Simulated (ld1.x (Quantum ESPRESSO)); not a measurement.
**A PAW potential for Au, from input to tests**

Task: generate the file, and judge it by its errors in other configurations, its logarithmic derivatives, its ghosts and its cutoff.

The numbers are computed with ld1.x (Quantum ESPRESSO) 7.5 (LDA (PZ), scalar-relativistic, spin-unpolarised reference atom).

1 further run of the same task is left out (it didn't finish).

## 1. The design

The settings as typed:

* element: gold (Au, Z = 79)
* type: PAW
* frozen core: [Kr] 4d10 4f14
* valence charge: 19
* reference configuration: 5s2 5p6 5d10 6s1 6p0
* partial waves: 5s (bound): rcut 1.06, rcutus 1.40 bohr; 6s (bound): rcut 1.06, rcutus 1.40 bohr; 5p (bound): rcut 1.32, rcutus 1.66 bohr; 6p (bound, empty): rcut 1.32, rcutus 1.66 bohr; 5d (bound): rcut 1.66, rcutus 1.96 bohr; 5d channel at 4.65 Ry: rcut 1.66, rcutus 1.96 bohr
* local potential: all-electron potential smoothed inside 1.14 bohr (lloc = -1)
* core correction: Bessel-smoothed model core inside 1.00 bohr
* augmentation charge: BESSEL, radius 0.94 bohr

The outer shells as boxes (Hund's rule for the drawing; the calculation is spin-unpolarised):

```
[Kr] core
4d [↑↓][↑↓][↑↓][↑↓][↑↓]
4f [↑↓][↑↓][↑↓][↑↓][↑↓][↑↓][↑↓]
5s [↑↓]
5p [↑↓][↑↓][↑↓]
5d [↑↓][↑↓][↑↓][↑↓][↑↓]
6s [↑ ]
6p [  ][  ][  ]
```

## 2. Generating the potential

File Au.in:

```
 &input
   title='Au', zed=79., rel=1, dft='PZ', iswitch=3,
   config='[Xe] 4f14 5d10 6s1 6p0',
   nld=3, rlderiv=2.15, eminld=-10.0, emaxld=5.0, deld=0.04
 /
 &inputp
   pseudotype=3, lpaw=.true., tm=.true., lloc=-1, rcloc=1.14,
   nlcc=.true., new_core_ps=.true., rcore=1.00,
   which_augfun='BESSEL', rmatch_augfun=0.94,
   file_pseudopw='Au.UPF', file_wfcaegen='ae.wfc', file_wfcncgen='nc.wfc', file_beta='beta', file_chi='chi', file_wfcusgen='us.wfc'
 /
6
5S  1  0   2.00   0.00  1.06  1.40  0.0
6S  2  0   1.00   0.00  1.06  1.40  0.0
5P  2  1   6.00   0.00  1.32  1.66  0.0
6P  3  1   0.00   0.00  1.32  1.66  0.0
5D  3  2  10.00   0.00  1.66  1.96  0.0
5D  3  2   0.00   4.65  1.66  1.96  0.0
 &test
   configts(1)='5s2 5p6 5d10 6s1 6p0'
 /
```

Command:

```sh
$ ld1.x < Au.in > Au.out
```

What the program wrote to Au.out (without the banner and most projector matrices):

```text
     Program LD1 v.7.5
     --------------------------- All-electron run ----------------------------

     Au
     scalar relativistic calculation

     atomic number is 79.00
     dft =PZ   lsd =0 sic =0 latt =0  beta=0.20 tr2=1.0E-14
     Exchange-correlation= PZ
                           (   1   1   0   0   0   0   0)
     mesh =1279 r(mesh) = 100.03820 a.u. xmin = -7.00 dx = 0.01250
     1 Ry =  13.60569312 eV, c = 137.03599908

     n l     nl                  e(Ry)          e(Ha)          e(eV)
     1 0     1S 1( 2.00)     -5933.0796     -2966.5398    -80723.6610
     2 0     2S 1( 2.00)     -1046.9172      -523.4586    -14244.0335
     2 1     2P 1( 6.00)      -905.3134      -452.6567    -12317.4162
     3 0     3S 1( 2.00)      -247.0751      -123.5376     -3361.6284
     3 1     3P 1( 6.00)      -206.0142      -103.0071     -2802.9658
     4 0     4S 1( 2.00)       -53.5796       -26.7898      -728.9881
     4 1     4P 1( 6.00)       -40.1131       -20.0566      -545.7669
     3 2     3D 1(10.00)      -162.1082       -81.0541     -2205.5946
     5 0     5S 1( 2.00)        -7.9952        -3.9976      -108.7801
     5 1     5P 1( 6.00)        -4.4144        -2.2072       -60.0614
     4 2     4D 1(10.00)       -23.9517       -11.9758      -325.8790
     4 3     4F 1(14.00)        -5.9970        -2.9985       -81.5932
     5 2     5D 1(10.00)        -0.5231        -0.2615        -7.1170
     6 0     6S 1( 1.00)        -0.4476        -0.2238        -6.0902
     6 1     6P 1( 0.00)        -0.0652        -0.0326        -0.8866

     final scf error:  8.5E-15 reached in  42 iterations

     Etot =  -38002.740594 Ry,  -19001.370297 Ha, -517053.626353 eV

     Ekin =   42520.902916 Ry,   21260.451458 Ha,  578526.356382 eV
     Encl =  -94590.593079 Ry,  -47295.296540 Ha,-1286970.581760 eV
     Eh   =   14770.572661 Ry,    7385.286330 Ha,  200963.878873 eV
     Exc  =    -703.623091 Ry,    -351.811545 Ha,   -9573.279848 eV

     normalization and overlap integrals

     s(1S/1S) =  1.000000  <r> =   0.0169  <r2> =    0.0004  r(max) =   0.0104
     s(2S/2S) =  1.000000  <r> =   0.0712  <r2> =    0.0060  r(max) =   0.0604
     s(2P/2P) =  1.000000  <r> =   0.0643  <r2> =    0.0050  r(max) =   0.0501
     s(3S/3S) =  1.000000  <r> =   0.1840  <r2> =    0.0387  r(max) =   0.1704
     s(3P/3P) =  1.000000  <r> =   0.1852  <r2> =    0.0398  r(max) =   0.1683
     s(4S/4S) =  1.000000  <r> =   0.4073  <r2> =    0.1872  r(max) =   0.3841
     s(4P/4P) =  1.000000  <r> =   0.4339  <r2> =    0.2140  r(max) =   0.4038
     s(3D/3D) =  1.000000  <r> =   0.1677  <r2> =    0.0329  r(max) =   0.1378
     s(5S/5S) =  1.000000  <r> =   0.9257  <r2> =    0.9621  r(max) =   0.8441
     s(5P/5P) =  1.000000  <r> =   1.0720  <r2> =    1.3018  r(max) =   0.9565
     s(4D/4D) =  1.000000  <r> =   0.4586  <r2> =    0.2431  r(max) =   0.4088
     s(4F/4F) =  1.000000  <r> =   0.4987  <r2> =    0.3016  r(max) =   0.3746
     s(5D/5D) =  1.000000  <r> =   1.6216  <r2> =    3.1921  r(max) =   1.2129
     s(6S/6S) =  1.000000  <r> =   2.8367  <r2> =    9.2716  r(max) =   2.3234
     s(6P/6P) =  1.000000  <r> =   4.7661  <r2> =   27.5522  r(max) =   3.5098

     ------------------------ End of All-electron run ------------------------

     --------------------- Generating PAW atomic setup --------------------

      Generating local potential from pseudized AE potential:
      Matching radius rcloc =   1.1400

      Local pseudo, rcloc= 1.139 Estimated cut-off energy=    19.51 Ry

      Computing core charge for nlcc:

       r > 1.01 : true rho core
      Core charge pseudized with two Bessel functions
      Integrated core pseudo-charge :  11.85
      Wfc-us  5S rcutus= 1.392  Estimated cut-off energy=    28.22 Ry
      Wfc-us  6S rcutus= 1.392  Estimated cut-off energy=    55.47 Ry
      Wfc-us  5P rcutus= 1.658  Estimated cut-off energy=    31.15 Ry
      Wfc-us  6P rcutus= 1.658  Estimated cut-off energy=    56.88 Ry
      Wfc-us  5D rcutus= 1.975  Estimated cut-off energy=    29.91 Ry
      Wfc-us  5D rcutus= 1.975  Estimated cut-off energy=    26.40 Ry

     Required augmentation: BESSEL   radius:    0.940000
     Suggested rho cutoff for augmentation: 111.26 Ry

     Estimated PAW energy = -941.474717 Ryd

     The PAW screened D coefficients
    31.88162    11.52100     0.00000     0.00000     0.00000     0.00000
    11.52100     4.18403     0.00000     0.00000     0.00000     0.00000
     0.00000     0.00000     4.32079     2.33442     0.00000     0.00000
     0.00000     0.00000     2.33442     0.84059     0.00000     0.00000
     0.00000     0.00000     0.00000     0.00000     0.29215     0.24641
     0.00000     0.00000     0.00000     0.00000     0.24641     0.80692

     The PAW descreened D coefficients (US)
     1.04692    -0.01426     0.00000     0.00000     0.00000     0.00000
    -0.01426    -0.24314     0.00000     0.00000     0.00000     0.00000
     0.00000     0.00000     5.12253    -1.42406     0.00000     0.00000
     0.00000     0.00000    -1.42406    -1.09725     0.00000     0.00000
     0.00000     0.00000     0.00000     0.00000     6.78639     7.85420
     0.00000     0.00000     0.00000     0.00000     7.85420     6.09863

     ------------------- End of pseudopotential generation -------------------

     [... the all-electron block is printed once more ...]


     Computing logarithmic derivative in   2.14218
     Computing logarithmic derivative in   2.14218
     Computing the partial wave expansion
     R is outside the sphere for l=    0 j= 0.00
     R is outside the sphere for l=    0 j= 0.00
     R is outside the sphere for l=    1 j= 0.00
     R is outside the sphere for l=    1 j= 0.00
     R is outside the sphere for l=    2 j= 0.00
     R is outside the sphere for l=    2 j= 0.00

     ---------------------- Testing the pseudopotential ----------------------

     Au
     scalar relativistic calculation

     atomic number is 79.00   valence charge is 19.00
     dft = SLA  PZ   NOGX NOGC   lsd =0 sic =0 latt =0  beta=0.20 tr2=1.0E-14
     mesh =1279 r(mesh) = 100.03820 xmin = -7.00 dx = 0.01250

     n l     nl             e AE (Ry)        e PS (Ry)    De AE-PS (Ry)
     1 0     5S   1( 2.00)       -7.99519       -7.99514       -0.00004
     2 1     5P   1( 6.00)       -4.41443       -4.41440       -0.00003
     3 2     5D   1(10.00)       -0.52309       -0.52307       -0.00002
     2 0     6S   1( 1.00)       -0.44762       -0.44761       -0.00001
     3 1     6P   1( 0.00)       -0.06516       -0.06517        0.00000

     eps = 1.0E-15  iter =  8

     Etot =  -38002.740594 Ry,  -19001.370297 Ha, -517053.626353 eV
     Etotps =  -941.474705 Ry,    -470.737352 Ha,  -12809.415913 eV

     Ekin =     464.085160 Ry,     232.042580 Ha,    6314.200263 eV
     Encl =    -935.554430 Ry,    -467.777215 Ha,  -12728.866468 eV
     Ehrt =     233.618226 Ry,     116.809113 Ha,    3178.537898 eV
     Ecxc =    -703.623661 Ry,    -351.811831 Ha,   -9573.287606 eV
     (Ecc =     -31.080712 Ry,     -15.540356 Ha,    -422.874631 eV)

     ---------------------- End of pseudopotential test ----------------------
```

Run time: 3.5 s. Hardware: 1 thread, shared host. This counts the later configuration tests of the new file too.

Partial waves on a coarse radial grid (AE all-electron, PS pseudo):

```
r (bohr)    5s AE   5s PS    6p AE    6p PS
   0.098   0.2499  0.3828  -0.0477  -0.0172
   0.196   0.1040  0.7399  -0.0191  -0.0654
   0.294  -0.6481  1.0485   0.0954  -0.1349
   0.392  -0.5225  1.2905   0.0925  -0.2119
   0.490   0.0722  1.4547   0.0133  -0.2818
   0.588   0.6569  1.5376  -0.0758  -0.3316
   0.686   1.0439  1.5429  -0.1410  -0.3531
   0.784   1.2219  1.4813  -0.1733  -0.3437
   0.882   1.2416  1.3678  -0.1756  -0.3064
   0.980   1.1630  1.2206  -0.1551  -0.2485
   1.078   1.0336  1.0575  -0.1192  -0.1792
   1.176   0.8863  0.8942  -0.0741  -0.1073
   1.274   0.7409  0.7422  -0.0245  -0.0392
   1.372   0.6078  0.6078   0.0264   0.0218
   1.470   0.4916  0.4916   0.0763   0.0756
   1.568   0.3934  0.3934   0.1239   0.1239
   1.666   0.3121  0.3121   0.1685   0.1685
   1.764   0.2460  0.2460   0.2097   0.2097
   1.862   0.1929  0.1929   0.2472   0.2472
   1.960   0.1506  0.1506   0.2811   0.2811
   2.058   0.1171  0.1171   0.3116   0.3116
   2.156   0.0908  0.0908   0.3387   0.3387
   2.254   0.0703  0.0703   0.3628   0.3628
   2.352   0.0542  0.0542   0.3840   0.3840
   2.450   0.0418  0.0418   0.4025   0.4025
   2.548   0.0322  0.0322   0.4185   0.4185
```

(Part 1 of 2 ends here.)
